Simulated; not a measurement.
# Li3SiGe: one candidate structure, part 2 of 2

Aim: relax Li3SiGe from this start, hexagonal perovskite (2H) type (P6_3/mmc, No. 194), and see where it ends.

DFT PBE, scalar-relativistic, plane waves, PAW.

**4. The relaxation**

Input file input.yaml:

```yaml
crystal:
  lattice:
    - [6.4632568485, 0.0, 0.0]
    - [-3.2316284243, 5.597344622, 0.0]
    - [0.0, 0.0, 4.9472513277]
  atoms:
    - { symbol: Li, position: [0.2010877828, 0.4021755656, 0.25] }
    - { symbol: Li, position: [0.7989122172, 0.2010877828, 0.75] }
    - { symbol: Li, position: [0.7989122172, 0.5978244344, 0.75] }
    - { symbol: Li, position: [0.2010877828, 0.7989122172, 0.25] }
    - { symbol: Li, position: [0.5978244344, 0.7989122172, 0.25] }
    - { symbol: Li, position: [0.4021755656, 0.2010877828, 0.75] }
    - { symbol: Si, position: [0.3333333333, 0.6666666667, 0.75] }
    - { symbol: Si, position: [0.6666666667, 0.3333333333, 0.25] }
    - { symbol: Ge, position: [0.0, 0.0, 0.5] }
    - { symbol: Ge, position: [0.0, 0.0, 0.0] }
basis:
  ecutwfc: 420
kpoints:
  mp_grid: { grid: [6, 6, 8] }
hamiltonian:
  xc: pbe
scf:
  occupations: { method: gaussian, width: 0.1 }
output:
  forces: true
  stress: true
  eigenvalues: true
relax:
  adjacent_minimum: "off"
  f_tol: 0.01
  max_steps: 80
  cell: { stress_tol: 0.05 }
```

Launch:

```sh
dft run input.yaml --threads 1 --pin off --max-ram 2560MiB --backend cpu --events-out ev --progress --plain --runs-dir out
```

The log of the run:

```text
Warning: RAYON_NUM_THREADS=1 ignored (pool sized by the plan → 1); use --threads N
Engine: dft, aarch64-unknown-linux-gnu
Pseudopotentials: kind: paw
Pseudopotential: Li, paw, valence charge 3, recommended cutoff 420 eV (normal), Li.paw
Pseudopotential: Si, paw, valence charge 4, recommended cutoff 420 eV (normal), Si.paw
Pseudopotential: Ge, paw, valence charge 14, recommended cutoff 420 eV (normal), Ge.paw
Functional definition: PBE
  parameter kappa = 0.804
  parameter beta = 0.06672455060314922
  exchange = pbe_x(kappa = kappa, mu = beta*pi^2/3)
  correlation = pbe_c(beta = beta)
Crystal: 10 atoms, lattice volume = 178.977 Å³
Basis set: ecut = 420 eV, 3497 PW (Γ), exchange–correlation on 90×90×72 points (8 copies of the dense FFT grid, shifted against one another)
Bands: 37, of which v1, the nominal top of the filled ones, is band 27 counted from 1 (26 counted from 0)
Symmetry: 24 space group operations
Space group: P63/mmc (ITA 194), of the structure as read, at distance tolerance 5.6e-5 Å
k-points: 35 of 288
Non-local potential: Li, projectors of the file, l = 0: 3, l = 1: 2, l = 2: 1
Non-local potential: Si, projectors of the file, l = 0: 2, l = 1: 2, l = 2: 2
Non-local potential: Ge, projectors of the file, l = 0: 2, l = 1: 2, l = 2: 3, l = 3: 1
PAW form: soft (Blöchl's): semilocal exchange-correlation on the pseudo side does not see the compensation charge
PAW one-centre angular grid: Li, 110 points (default); XC on 64 Gauss nodes
PAW one-centre angular grid: Si, 110 points (default); XC on 64 Gauss nodes
PAW one-centre angular grid: Ge, 590 points (default); XC on 64 Gauss nodes
Initial density: superposition of atomic densities (neutral atoms: chi_scale 0, normalization atom), corrected by the library's trained network
Initial wavefunctions: pseudopotential atomic-orbital guess
Functional: x = pbe(κ = 0.804, μ = 0.2195149727645171), c = pbe(β = 0.06672455060314922)
SCF iter   1: F=—  HF=-11088.628618 eV  |F-HF|=—  |Δ(HF+E_count)|=         —  Δρ=1.39e-3  dr2=8.20e-3  ethr=1.77e-3  ⟨swp⟩=8.7  Hψ=6300  notcnv=0  defer=20
preconditioner: auto → Kerker (q_TF=auto, 2.234 Å⁻¹)  [metal: Δε(μ)=0.016 eV  Ē_g=6.786 eV  σ=0.100 eV  W_gap=0.09  n_scr=26 (ndim 8)  ℏωp=13.0 eV  f_vac=0.000  D(μ)=4.58/eV (n_scr^D=26)]
SCF iter   2: F=—  HF=-11088.627348 eV  |F-HF|=—  |Δ(HF+E_count)|=   1.27e-3  Δρ=9.94e-4  dr2=3.59e-3  ethr=1.52e-5  ⟨swp⟩=2.0  Hψ=1738  notcnv=0  defer=22
SCF iter   3: F=—  HF=-11088.627897 eV  |F-HF|=—  |Δ(HF+E_count)|=   5.49e-4  Δρ=6.95e-4  dr2=7.87e-4  ethr=6.64e-6  ⟨swp⟩=2.0  Hψ=1689  notcnv=0  defer=22
SCF iter   4: F=—  HF=-11088.627260 eV  |F-HF|=—  |Δ(HF+E_count)|=   6.36e-4  Δρ=2.93e-4  dr2=1.42e-4  ethr=1.46e-6  ⟨swp⟩=2.0  Hψ=1709  notcnv=0  defer=22
SCF iter   5: F=—  HF=-11088.627194 eV  |F-HF|=—  |Δ(HF+E_count)|=   6.61e-5  Δρ=6.09e-5  dr2=6.22e-6  ethr=2.64e-7  ⟨swp⟩=2.0  Hψ=1902  notcnv=0  defer=22
SCF iter   6: F=—  HF=-11088.627081 eV  |F-HF|=—  |Δ(HF+E_count)|=   1.14e-4  Δρ=1.61e-5  dr2=4.11e-7  ethr=1.15e-8  ⟨swp⟩=2.0  Hψ=1924  notcnv=0  defer=22
SCF iter   7: F=-11088.627081 eV  HF=-11088.627081 eV  |F-HF|=6.72e-8  |Δ(HF+E_count)|=   5.02e-8  Δρ=5.40e-6  dr2=3.42e-8  ethr=1.85e-10  ⟨swp⟩=9.3  Hψ=5510  notcnv=0
SCF 1 converged in 7 iterations: F = -11088.627081 eV  dr2 = 3.42e-8
relax step   1: F+E_penalty+E_count = -11088.62708074 eV  Δ(F+E_penalty+E_count) = +0.000e0 eV  max|allowed force component| = 4.962e-2 eV/Å  Δτ_max = 0.0000 Å  P = -0.251 GPa  Ω = 178.977 Å³  (7 SCF iters, dr2 threshold 1.00e-7 eV, accepted)
Crystal: 10 atoms, lattice volume = 180.286 Å³
Basis set: ecut = 420 eV, 3521 PW (Γ), exchange–correlation on 90×90×72 points (8 copies of the dense FFT grid, shifted against one another)
Initial density: handed on by an earlier stage of this run
Initial wavefunctions: those handed on with the density
iter 1 solved again at ethr=2.65e-5 eV; its pass at ethr=3.10e-3 eV (dr2=1.43e-2 eV) is discarded
SCF iter   1: F=—  HF=-11088.686705 eV  |F-HF|=—  |Δ(HF+E_count)|=         —  Δρ=1.89e-3  dr2=1.44e-2  ethr=2.65e-5  ⟨swp⟩=1.6  Hψ=7165  notcnv=0
preconditioner: auto → Kerker (q_TF=auto, 2.232 Å⁻¹)  [metal: Δε(μ)=0.064 eV  Ē_g=6.817 eV  σ=0.100 eV  W_gap=0.34  n_scr=32 (ndim 8)  ℏωp=13.0 eV  f_vac=0.000  D(μ)=4.34/eV (n_scr^D=26)]
SCF iter   2: F=—  HF=-11088.684100 eV  |F-HF|=—  |Δ(HF+E_count)|=   2.61e-3  Δρ=1.19e-3  dr2=5.88e-3  ethr=2.65e-5  ⟨swp⟩=1.0  Hψ=1295  notcnv=0
SCF iter   3: F=—  HF=-11088.682359 eV  |F-HF|=—  |Δ(HF+E_count)|=   1.74e-3  Δρ=2.35e-4  dr2=1.78e-4  ethr=1.09e-5  ⟨swp⟩=2.1  Hψ=1566  notcnv=0
SCF iter   4: F=—  HF=-11088.682229 eV  |F-HF|=—  |Δ(HF+E_count)|=   1.29e-4  Δρ=1.07e-4  dr2=2.57e-5  ethr=3.30e-7  ⟨swp⟩=2.0  Hψ=1993  notcnv=0
SCF iter   5: F=—  HF=-11088.682216 eV  |F-HF|=—  |Δ(HF+E_count)|=   1.29e-5  Δρ=4.60e-5  dr2=4.67e-6  ethr=4.75e-8  ⟨swp⟩=2.0  Hψ=1947  notcnv=0
SCF iter   6: F=-11088.682216 eV  HF=-11088.682216 eV  |F-HF|=6.42e-8  |Δ(HF+E_count)|=   7.43e-7  Δρ=9.87e-6  dr2=2.74e-7  ethr=1.85e-9  ⟨swp⟩=6.4  Hψ=5728  notcnv=0
SCF 2 converged in 6 iterations: F = -11088.682216 eV  dr2 = 2.74e-7
relax step   2: F+E_penalty+E_count = -11088.68221568 eV  Δ(F+E_penalty+E_count) = -5.513e-2 eV  max|allowed force component| = 4.931e-2 eV/Å  Δτ_max = 0.0062 Å  P = +0.307 GPa  Ω = 180.286 Å³  energy of the carried Pulay correction = -9.015e-5 eV  (6 SCF iters, dr2 threshold 1.00e-6 eV, accepted)
Crystal: 10 atoms, lattice volume = 181.487 Å³
iter 1 solved again at ethr=1.21e-5 eV; its pass at ethr=3.10e-3 eV (dr2=6.56e-3 eV) is discarded
SCF iter   1: F=—  HF=-11088.685753 eV  |F-HF|=—  |Δ(HF+E_count)|=         —  Δρ=8.29e-4  dr2=6.61e-3  ethr=1.21e-5  ⟨swp⟩=2.0  Hψ=5615  notcnv=0
preconditioner: auto → Kerker (q_TF=auto, 2.229 Å⁻¹)  [metal: Δε(μ)=0.054 eV  Ē_g=6.778 eV  σ=0.100 eV  W_gap=0.29  n_scr=32 (ndim 8)  ℏωp=12.9 eV  f_vac=0.000  D(μ)=4.46/eV (n_scr^D=26)]
SCF iter   2: F=—  HF=-11088.684866 eV  |F-HF|=—  |Δ(HF+E_count)|=   8.87e-4  Δρ=4.16e-4  dr2=1.75e-3  ethr=1.21e-5  ⟨swp⟩=1.0  Hψ=1295  notcnv=0
SCF iter   3: F=—  HF=-11088.684535 eV  |F-HF|=—  |Δ(HF+E_count)|=   3.31e-4  Δρ=1.32e-4  dr2=7.43e-5  ethr=3.24e-6  ⟨swp⟩=1.3  Hψ=1318  notcnv=0
SCF iter   4: F=—  HF=-11088.684398 eV  |F-HF|=—  |Δ(HF+E_count)|=   1.37e-4  Δρ=6.88e-5  dr2=1.56e-5  ethr=1.38e-7  ⟨swp⟩=2.0  Hψ=2008  notcnv=0
SCF iter   5: F=—  HF=-11088.684390 eV  |F-HF|=—  |Δ(HF+E_count)|=   7.93e-6  Δρ=2.13e-5  dr2=1.41e-6  ethr=2.89e-8  ⟨swp⟩=2.0  Hψ=2005  notcnv=0
SCF iter   6: F=-11088.684390 eV  HF=-11088.684390 eV  |F-HF|=9.60e-10  |Δ(HF+E_count)|=   1.92e-7  Δρ=5.65e-6  dr2=7.15e-8  ethr=1.85e-9  ⟨swp⟩=6.1  Hψ=5107  notcnv=0
SCF 3 converged in 6 iterations: F = -11088.684390 eV  dr2 = 7.15e-8
relax step   3: F+E_penalty+E_count = -11088.68439012 eV  Δ(F+E_penalty+E_count) = -2.174e-3 eV  max|allowed force component| = 2.848e-2 eV/Å  Δτ_max = 0.0113 Å  P = -0.042 GPa  Ω = 181.487 Å³  energy of the carried Pulay correction = -1.723e-4 eV  (6 SCF iters, dr2 threshold 1.00e-6 eV, accepted)
Crystal: 10 atoms, lattice volume = 181.365 Å³
iter 1 solved again at ethr=1.93e-6 eV; its pass at ethr=3.10e-3 eV (dr2=1.04e-3 eV) is discarded
SCF iter   1: F=—  HF=-11088.685156 eV  |F-HF|=—  |Δ(HF+E_count)|=         —  Δρ=3.34e-4  dr2=1.06e-3  ethr=1.93e-6  ⟨swp⟩=1.6  Hψ=5110  notcnv=0
preconditioner: auto → Kerker (q_TF=auto, 2.229 Å⁻¹)  [metal: Δε(μ)=0.075 eV  Ē_g=6.791 eV  σ=0.100 eV  W_gap=0.40  n_scr=32 (ndim 8)  ℏωp=12.9 eV  f_vac=0.000  D(μ)=4.29/eV (n_scr^D=26)]
SCF iter   2: F=—  HF=-11088.685012 eV  |F-HF|=—  |Δ(HF+E_count)|=   1.44e-4  Δρ=1.75e-4  dr2=3.02e-4  ethr=1.93e-6  ⟨swp⟩=1.0  Hψ=1295  notcnv=0
SCF iter   3: F=—  HF=-11088.684950 eV  |F-HF|=—  |Δ(HF+E_count)|=   6.16e-5  Δρ=5.91e-5  dr2=1.38e-5  ethr=5.59e-7  ⟨swp⟩=2.0  Hψ=1898  notcnv=0
SCF iter   4: F=—  HF=-11088.684822 eV  |F-HF|=—  |Δ(HF+E_count)|=   1.28e-4  Δρ=2.78e-5  dr2=3.13e-6  ethr=2.56e-8  ⟨swp⟩=2.0  Hψ=1961  notcnv=0
SCF iter   5: F=—  HF=-11088.684821 eV  |F-HF|=—  |Δ(HF+E_count)|=   1.22e-6  Δρ=8.72e-6  dr2=2.07e-7  ethr=5.79e-9  ⟨swp⟩=2.0  Hψ=2018  notcnv=0
SCF iter   6: F=-11088.684821 eV  HF=-11088.684821 eV  |F-HF|=2.26e-9  |Δ(HF+E_count)|=   7.63e-9  Δρ=2.10e-6  dr2=8.05e-9  ethr=9.39e-11  ⟨swp⟩=5.1  Hψ=4767  notcnv=0
SCF 4 converged in 6 iterations: F = -11088.684821 eV  dr2 = 8.05e-9
relax step   4: F+E_penalty+E_count = -11088.68482067 eV  Δ(F+E_penalty+E_count) = -4.305e-4 eV  max|allowed force component| = 5.679e-4 eV/Å  Δτ_max = 0.0045 Å  P = +0.006 GPa  Ω = 181.365 Å³  energy of the carried Pulay correction = -1.639e-4 eV  (6 SCF iters, dr2 threshold 5.07e-8 eV, accepted)
Initial wavefunctions: pseudopotential atomic-orbital guess (no wavefunctions were taken with the density)
iter 1 solved again at ethr=1.71e-7 eV; its pass at ethr=3.10e-3 eV (dr2=9.21e-5 eV) is discarded
SCF iter   1: F=—  HF=-11088.680149 eV  |F-HF|=—  |Δ(HF+E_count)|=         —  Δρ=4.98e-4  dr2=9.99e-6  ethr=1.71e-7  ⟨swp⟩=2.5  Hψ=8918  notcnv=0
preconditioner: auto → Kerker (q_TF=auto, 2.229 Å⁻¹)  [metal: Δε(μ)=0.075 eV  Ē_g=6.789 eV  σ=0.100 eV  W_gap=0.39  n_scr=32 (ndim 8)  ℏωp=12.9 eV  f_vac=0.000  D(μ)=4.33/eV (n_scr^D=26)]
SCF iter   2: F=—  HF=-11088.683787 eV  |F-HF|=—  |Δ(HF+E_count)|=   3.64e-3  Δρ=2.52e-4  dr2=2.41e-6  ethr=1.85e-8  ⟨swp⟩=2.0  Hψ=1597  notcnv=0
SCF iter   3: F=—  HF=-11088.685018 eV  |F-HF|=—  |Δ(HF+E_count)|=   1.23e-3  Δρ=1.16e-5  dr2=1.88e-8  ethr=4.47e-9  ⟨swp⟩=2.0  Hψ=1566  notcnv=0
SCF iter   4: F=—  HF=-11088.685020 eV  |F-HF|=—  |Δ(HF+E_count)|=   2.51e-6  Δρ=1.32e-6  dr2=4.09e-9  ethr=3.48e-11  ⟨swp⟩=2.0  Hψ=2011  notcnv=0
SCF iter   5: F=—  HF=-11088.685020 eV  |F-HF|=—  |Δ(HF+E_count)|=   2.03e-9  Δρ=5.60e-7  dr2=8.91e-10  ethr=7.58e-12  ⟨swp⟩=2.0  Hψ=1956  notcnv=0
SCF iter   6: F=—  HF=-11088.685020 eV  |F-HF|=—  |Δ(HF+E_count)|=  2.49e-10  Δρ=2.07e-7  dr2=1.34e-10  ethr=1.65e-12  ⟨swp⟩=2.5  Hψ=1946  notcnv=0
SCF iter   7: F=-11088.685020 eV  HF=-11088.685020 eV  |F-HF|=1.82e-12  |Δ(HF+E_count)|=  1.27e-11  Δρ=3.43e-8  dr2=2.16e-12  ethr=1.00e-12  ⟨swp⟩=5.0  Hψ=3969  notcnv=0
SCF 5 converged in 7 iterations: F = -11088.685020 eV  dr2 = 2.16e-12
relax step   5: F+E_penalty+E_count = -11088.68502007 eV  Δ(F+E_penalty+E_count) = -1.994e-4 eV  max|allowed force component| = 5.705e-4 eV/Å  Δτ_max = 0.0000 Å  P = +0.008 GPa  Ω = 181.365 Å³  stress off target by 1.26e-2 GPa  SCF on the basis re-selected at this cell (its energy is not comparable with the rows above)  (7 SCF iters)
basis re-selected at this cell: Δ(F+E_penalty+E_count) = -1.994e-4 eV, ΔP = +0.002 GPa vs the last step (what re-selecting the basis moved, of the pressure what is left beyond the Pulay correction that the steps carried, after the strain that the cell walked since its last selection, with what the two solves' SCF thresholds leave and, on support functions, any second-order correction that the steps lacked; it is no measure of the basis error at this ecutwfc). This SCF's stress stands 1.26e-2 GPa from its target on what of the cell is left free (relax.cell.stress_tol is 5.00e-2 GPa) and its largest allowed force component is 5.71e-4 eV/Å (relax.f_tol is 1.00e-2 eV/Å): within both
SCF converged after 7 iterations
Free energy (F): -11088.685020 eV
Harris-Foulkes:  -11088.685020 eV  (|F-HF|=1.82e-12)
Internal energy: -11088.663391 eV  (E = F + TS)
E sigma→0 (E₀):  -11088.674206 eV
Entropy (-TS):   -0.021629 eV (-2.163 meV/atom)
Fermi energy:    4.246500 eV
--- Per-component energies (eV) ---
  E_band       = -895.516415
  E_kinetic    = 426.585824
  E_local      = -7339.315438  (includes V_loc(G=0)·N_el)
  E_nonlocal   = 685.396665
  E_hartree    = 3164.973686
  E_xc         = -322.386425
  E_vxc        = -300.701890  (∫ρ·V_xc dr)
  E_paw        = -5185.364788  (= ΣΔE_a)
  E_vpaw       = -697.429951  (= ΣTr[D̂ρ^β])
  E_aug_tail   = 0.000953  (compensation charges beyond the density's cutoff)
  E_ewald      = -2518.553869
  E_smearing   = -0.021629  (= −TS)
  E_closure    = 0.000000  (closes the sum)
  Σ components = -11088.685020   (vs F -11088.685020, Δ=0.00e0)
--- Forces (eV/Å), atoms counted from 1 ---
  atom   1  Li     0.00000000    -0.00057053     0.00000000
  atom   2  Li     0.00049409    -0.00028526    -0.00000000
  atom   3  Li    -0.00000000     0.00057053    -0.00000000
  atom   4  Li    -0.00049409     0.00028526     0.00000000
  atom   5  Li     0.00049409     0.00028526     0.00000000
  atom   6  Li    -0.00049409    -0.00028526    -0.00000000
  atom   7  Si    -0.00000000     0.00000000    -0.00000000
  atom   8  Si     0.00000000    -0.00000000     0.00000000
  atom   9  Ge    -0.00000000    -0.00000000     0.00000000
  atom  10  Ge     0.00000000    -0.00000000    -0.00000000
  max |Σ_I F_I| component: 1.50e-17 eV/Å
--- Stress (GPa, compression-positive) ---
        0.012577       0.000000       0.000000
        0.000000       0.012577      -0.000000
        0.000000       0.000000      -0.000431
  P = ⅓ Tr σ = 0.0082 GPa (0.082 kbar)
--- Band table (eV; the first three rows and the last of 35) ---
  k-point 0: bands = ["-41.8501", "-41.8453", "-41.8217", "-41.8217", "-41.8196", "-41.8196", "-20.3899", "-20.1898", "-20.1898", "-20.0733", "-20.0733", "-20.0488", "-20.0488", "-19.9820", "-19.9820", "-19.8739", "-6.4174", "-2.8670", "-2.0518", "-0.3660", "0.3400", "1.0938", "1.0938", "2.2640", "2.2640", "3.4578", "4.4545", "5.6119", "5.6119", "5.7619", "5.7619", "6.2012", "7.2966", "8.6684", "8.6684", "8.9711", "9.1266"]
  k-point 1: bands = ["-41.8499", "-41.8454", "-41.8216", "-41.8216", "-41.8197", "-41.8197", "-20.3702", "-20.1821", "-20.1821", "-20.0723", "-20.0723", "-20.0499", "-20.0499", "-19.9899", "-19.9899", "-19.8935", "-6.3236", "-2.8153", "-2.2266", "-1.3108", "1.1763", "1.1763", "1.5347", "2.3104", "2.3104", "3.2852", "4.0639", "5.3784", "5.3784", "5.4329", "5.4329", "6.7536", "7.8604", "8.6013", "8.6013", "9.0561", "9.6444"]
  k-point 2: bands = ["-41.8494", "-41.8460", "-41.8214", "-41.8214", "-41.8199", "-41.8199", "-20.3143", "-20.1603", "-20.1603", "-20.0694", "-20.0694", "-20.0532", "-20.0532", "-20.0121", "-20.0121", "-19.9494", "-6.0415", "-3.0561", "-2.6674", "-1.7766", "1.4170", "1.4170", "2.2660", "2.4203", "2.4203", "3.3561", "3.9384", "4.6653", "4.6653", "4.9913", "4.9913", "8.0189", "8.5925", "8.5925", "8.9674", "9.4138", "10.1285"]
  k-point 34: bands = ["-41.8474", "-41.8474", "-41.8209", "-41.8209", "-41.8207", "-41.8207", "-20.1318", "-20.1318", "-20.0894", "-20.0894", "-20.0894", "-20.0894", "-20.0587", "-20.0587", "-20.0587", "-20.0587", "-4.8123", "-4.8123", "-2.4883", "-2.4883", "1.2970", "1.2970", "2.9908", "2.9908", "3.2693", "3.2693", "3.5447", "3.5447", "5.6821", "5.6821", "7.8664", "7.8664", "8.2935", "8.2935", "8.4010", "8.4010", "9.0474"]
--- Relaxed structure (4 steps of the walk, 4 accepted, 1 SCFs on fresh bases) ---
  F+E_penalty+E_count = -11088.68502007 eV   max|allowed force component| = 5.705e-4 eV/Å   (the final SCF, on the basis selected at the relaxed cell)
  cell:  # Å, volume = 181.3649 Å³
    - [6.5779284143556245, 2.9379593908655425e-11, 2.1044223036295092e-30]
    - [-3.288964207203256, 5.696653111092772, 4.0800096480681234e-19]
    - [1.6907211320211847e-34, 3.6061444330545954e-19, 4.839988083496171]
  atoms:
    - { symbol: Li, position: [0.2022558866566798, 0.4045117733133596, 0.24999999999999997] }
    - { symbol: Li, position: [0.79774411334332, 0.20225588665667985, 0.75] }
    - { symbol: Li, position: [0.7977441133433201, 0.5954882266866403, 0.75] }
    - { symbol: Li, position: [0.2022558866566798, 0.79774411334332, 0.24999999999999997] }
    - { symbol: Li, position: [0.5954882266866401, 0.79774411334332, 0.24999999999999997] }
    - { symbol: Li, position: [0.4045117733133597, 0.20225588665667987, 0.75] }
    - { symbol: Si, position: [0.33333333333333326, 0.6666666666666667, 0.75] }
    - { symbol: Si, position: [0.6666666666666667, 0.3333333333333333, 0.24999999999999997] }
    - { symbol: Ge, position: [4.932380647642128e-20, 8.522772637923139e-20, 0.49999999999999994] }
    - { symbol: Ge, position: [4.932380647642123e-20, 8.522772637923136e-20, 5.028366959187221e-36] }
```

Wall time 74 s (1 thread of Arm Neoverse V2, shared host); peak memory 0.52 GiB.

Step by step:

```
step  energy from step 1 (eV/cell)  largest force component (eV/Å)  pressure (GPa)  volume (Å³)
   1                        0.0000                          0.0496           -0.25       178.98
   2                       -0.0551                          0.0493            0.31       180.29
   3                       -0.0573                          0.0285           -0.04       181.49
   4                       -0.0577                          0.0006            0.01       181.36
   5                       -0.0579                          0.0006            0.01       181.36
```

Step 1 is the start. Step 5 repeats the geometry before it on a plane-wave basis chosen anew for that cell, so its energy need not be comparable with the rows above.

|  | before | after | change |
| --- | --- | --- | --- |
| a (Å) | 6.463 | 6.578 | +1.8 % |
| b (Å) | 6.463 | 6.578 | +1.8 % |
| c (Å) | 4.947 | 4.840 | -2.2 % |
| volume (Å³/atom) | 17.90 | 18.14 | +1.3 % |
| shortest distance (Å) | 2.474 | 2.420 | -2.2 % |
| space group (0.01 Å) | P6_3/mmc | P6_3/mmc | same |

Forces and stress were held to the start's 24 operations: a distortion of lower symmetry was not tested.

**5. Results**

What follows sums up all 2 parts. Changes of volume or cell count from the first structure of part 1.

Formation energies count from the elements, computed with the same settings in runs not shown here.

| quantity | value |
| --- | --- |
| cell | a = 6.578 Å, b = 6.578 Å, c = 4.840 Å, α = 90.00°, β = 90.00°, γ = 120.00° |
| space group | P6_3/mmc (No. 194) |
| volume | 18.14 Å³/atom |
| gap on the mesh | none (metal) |
| formation energy from the elements | +0.102 eV/atom |

The space group stayed P6_3/mmc, and from the first guess the volume went from 14.02 to 18.14 Å³/atom. The formation energy of +0.10 eV/atom is positive, so the elements lie lower than this structure; another structure of the compound can lie lower.
